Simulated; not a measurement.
# W4N: the cost of one run

Computed with an electronic-structure code (DFT PBE, scalar-relativistic, plane waves, PAW, unless a step's input says otherwise).

1 further run of the same task is left out (set aside as unsound or not needed).

## 1. Starting point

It takes space group Fm-3m (No. 225, cubic). Conventional cell: a = 4.037 Å, b = 4.037 Å, c = 4.037 Å, α = 90.00°, β = 90.00°, γ = 90.00°. Around W (site symmetry m-3m) lie 12 W at 2.85 Å.

Structure file:

```
CELL_PARAMETERS angstrom
0.00000 2.01859 2.01859
2.01859 0.00000 2.01859
2.01859 2.01859 0.00000
ATOMIC_POSITIONS crystal
W 0.00000 0.00000 0.00000
```

This cell was relaxed beforehand with the same method: volume 16.45 Å³/atom, gap on the mesh none (metal).

## 4. Setting up the map

Atoms count from 1 in the order of the input.

N is moved over the surface cell; relaxed at each place: the height of the adsorbate's atoms; substrate rigid; the origin of the map has the adsorbate above W4.

First coordinate, position of N5 along the first surface vector, from above W4: 6 values from 0.000 to 0.833, periodic. Second coordinate, position of N5 along the second surface vector, from above W4: 10 values from 0.0 to 0.9, periodic.

Relaxed at each point: the height of the adsorbate's atoms; substrate rigid. Points are written as (first, second).

The two vectors of the plane (Å): (2.855, 0.000, 0.000); (0.000, 4.037, 0.000).

(The set-up runs are not shown.)

## 5. The run at (1/6, 0/10) of the map's two axes

Input file input.yaml:

```yaml
crystal:
  lattice:
    - [2.8547213224, 0.0, 0.0]
    - [0.0, 4.0371856109, 0.0]
    - [0.0, 0.0, 19.4570327374]
  atoms:
    - { symbol: W, position: [0.5, 0.5, 0.2055811929] }
    - { symbol: W, position: [0.0, 0.0, 0.2789408197] }
    - { symbol: W, position: [0.5, 0.5, 0.3513926691] }
    - { symbol: W, position: [0.0, 0.0, 0.4089540705] }
    - { symbol: "N", position: [0.1666666667, 0.0, 0.5014656073] }
basis:
  ecutwfc: 420
kpoints:
  mp_grid: { grid: [9, 7, 1] }
hamiltonian:
  xc: pbe
  pseudopotentials: { kind: paw, paw: { folder: soft_1 } }
scf:
  occupations: { method: gaussian, width: 0.1 }
output:
  forces: true
  eigenvalues: true
relax:
  adjacent_minimum: "off"
  f_tol: 0.025
  max_steps: 16
  constraints: [{ sites: [0, 1, 2, 3] }, { sites: [4], fix: xy }]
efield:
  axis: 3
  dipole_correction: true
  ramp_width: 0.04
```

Started as:

```bash
$ dft run input.yaml --threads 2 --pin off --max-ram 6144MiB --backend cpu --events-out ev --progress --plain --runs-dir out
```

Q: Estimate wall time and peak memory on 2 threads of Intel Xeon Platinum 8488C (Sapphire Rapids), shared host.

About 25 s, with a peak of 0.55 GiB.
